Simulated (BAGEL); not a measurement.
# HF/STO-3G (density fitting with cc-pvqz-jkfit) run of AlClF2 (SMILES [F][Al]([F])[Cl])

Aim: the energy change on altering one bond length of AlClF2 at HF/STO-3G (density fitting with cc-pvqz-jkfit), from 2 runs. 

Program for the calculation: BAGEL 1.2.2.

11 further runs of the same task are left out: 1 that didn't finish, 10 set aside as unsound or not needed.

### 1 The system as given

AlClF2 has 4 atoms, charge 0, and is taken as a singlet. As SMILES, `[F][Al]([F])[Cl]`. Geometry: relaxed at PBE0-D4/def2-TZVP.

Bond lengths: F1–Al2 1.631 Å, Al2–F3 1.631 Å, Al2–Cl4 2.061 Å. Angles: F1–Al2–F3 119.0°, F1–Al2–Cl4 120.5°, F3–Al2–Cl4 120.5°.

### 2 A single-point energy at HF/STO-3G (density fitting with cc-pvqz-jkfit)

File input.json:

```json
{ "bagel" : [

{
  "title" : "molecule",
  "basis" : "sto-3g",
  "df_basis" : "cc-pvqz-jkfit",
  "angstrom" : true,
  "geometry" : [
    { "atom" : "F", "xyz" : [       0.997200,       0.721760,       1.149640 ] },
    { "atom" : "Al", "xyz" : [       0.069280,      -0.050750,       0.053570 ] },
    { "atom" : "F", "xyz" : [       0.273490,      -1.653820,      -0.164660 ] },
    { "atom" : "Cl", "xyz" : [      -1.339980,       0.982810,      -1.038560 ] }
  ]
},

{ "title" : "hf" },

{ "title" : "print", "file" : "orbitals.molden", "orbitals" : true }

]}
```

The run is started by

```
$ BAGEL_NUM_THREADS=1 BAGEL input.json > input.out
```

Standard output:

```text
* using 1 threads per process

  ===============================================================
  ===============================================================

  *** Geometry ***

  { "atom" : "F", "xyz" : [      1.884435,      1.363929,      2.172505 ] },
  { "atom" : "Al", "xyz" : [      0.130920,     -0.095904,      0.101233 ] },
  { "atom" : "F", "xyz" : [      0.516821,     -3.125267,     -0.311162 ] },
  { "atom" : "Cl", "xyz" : [     -2.532195,      1.857242,     -1.962594 ] },

  Number of auxiliary basis functions:      508

  Since a DF basis is specified, we compute 2- and 3-index integrals:
    o Being stored without compression. Storage requirement is 0.003 GB

  Number of basis functions:       28
  Number of electrons      :       48

    * METHOD: MOLECULE                             0.17

  *** RHF ***

  === Nuclear Repulsion ===
   198.3479351707

      * DIIS with orbital gradients will be used.

  === RHF iteration (sto-3g) ===
      0       -889.73155798          0.01933359           0.02
      1       -889.84507386          0.00395983           0.02
      2       -889.84882037          0.00059820           0.02
      3       -889.84899922          0.00013847           0.02
      4       -889.84901029          0.00002987           0.02
      5       -889.84901081          0.00000502           0.02
      6       -889.84901082          0.00000070           0.02
      7       -889.84901082          0.00000017           0.02
      8       -889.84901082          0.00000005           0.02
      9       -889.84901082          0.00000001           0.02
    * SCF iteration converged.

    * Permanent dipole moment:
           (   -0.518429,     0.380001,    -0.401345) a.u.

    * METHOD: HF                                   0.25

    * METHOD: PRINT                                0.00

  ===============================================================
```

It took 0.54 s on 1 thread of Arm Neoverse V1, shared host.

### 3 The distorted shape, same level

File input.json:

```json
{ "bagel" : [

{
  "title" : "molecule",
  "basis" : "sto-3g",
  "df_basis" : "cc-pvqz-jkfit",
  "angstrom" : true,
  "geometry" : [
    { "atom" : "F", "xyz" : [       1.136386,       0.837635,       1.314049 ] },
    { "atom" : "Al", "xyz" : [       0.069280,      -0.050750,       0.053570 ] },
    { "atom" : "F", "xyz" : [       0.273490,      -1.653820,      -0.164660 ] },
    { "atom" : "Cl", "xyz" : [      -1.339980,       0.982810,      -1.038560 ] }
  ]
},

{
  "title" : "hf"
},

{
  "title" : "print",
  "file" : "orbitals.molden",
  "orbitals" : true
}

]}
```

The run is started by

```
$ BAGEL_NUM_THREADS=1 BAGEL input.json > input.out
```

Standard output:

```text
* using 1 threads per process

  ===============================================================
  ===============================================================

  *** Geometry ***

  { "atom" : "F", "xyz" : [      2.147458,      1.582901,      2.483193 ] },
  { "atom" : "Al", "xyz" : [      0.130920,     -0.095904,      0.101233 ] },
  { "atom" : "F", "xyz" : [      0.516821,     -3.125267,     -0.311162 ] },
  { "atom" : "Cl", "xyz" : [     -2.532195,      1.857242,     -1.962594 ] },

  Number of auxiliary basis functions:      508

  Since a DF basis is specified, we compute 2- and 3-index integrals:
    o Being stored without compression. Storage requirement is 0.003 GB

  Number of basis functions:       28
  Number of electrons      :       48

    * METHOD: MOLECULE                             0.18

  *** RHF ***

  === Nuclear Repulsion ===
   190.7968507360

      * DIIS with orbital gradients will be used.

  === RHF iteration (sto-3g) ===
      0       -889.65494982          0.02153828           0.02
      1       -889.79950679          0.00551565           0.02
      2       -889.80728366          0.00096900           0.02
      3       -889.80779181          0.00022509           0.02
      4       -889.80782087          0.00004842           0.02
      5       -889.80782234          0.00000815           0.02
      6       -889.80782238          0.00000179           0.02
      7       -889.80782238          0.00000069           0.02
      8       -889.80782238          0.00000021           0.02
      9       -889.80782238          0.00000005           0.02
     10       -889.80782238          0.00000002           0.02
     11       -889.80782238          0.00000001           0.02
    * SCF iteration converged.

    * Permanent dipole moment:
           (   -0.405934,     0.464250,    -0.270922) a.u.

    * METHOD: HF                                   0.31

    * METHOD: PRINT                                0.00

  ===============================================================
```

Wall time 0.62 s (1 thread of Arm Neoverse V1, shared host).

### 4 Summary of results

At HF/STO-3G (density fitting with cc-pvqz-jkfit):

| quantity | value |
| --- | --- |
| first shape: total energy | -889.84901 Eh |
| first shape: dipole moment | 1.93 D |
| first shape: HOMO energy | -10.28 eV |
| first shape: LUMO energy | 8.64 eV |
| first shape: HOMO–LUMO gap | 18.92 eV |
| distorted shape: total energy | -889.80782 Eh |
| distorted shape: dipole moment | 1.71 D |
| distorted shape: HOMO energy | -9.94 eV |
| distorted shape: LUMO energy | 7.74 eV |
| distorted shape: HOMO–LUMO gap | 17.68 eV |
| energy change with the F1–Al2 bond stretched from 1.631 to 1.875 Å | 1.121 eV |

**Reading.** With the F1–Al2 bond stretched from 1.631 to 1.875 Å the energy rises by 1.12 eV (26 kcal/mol). The first shape isn't relaxed at this level, so the change isn't measured from a minimum. The minimal basis adds a large error of its own.
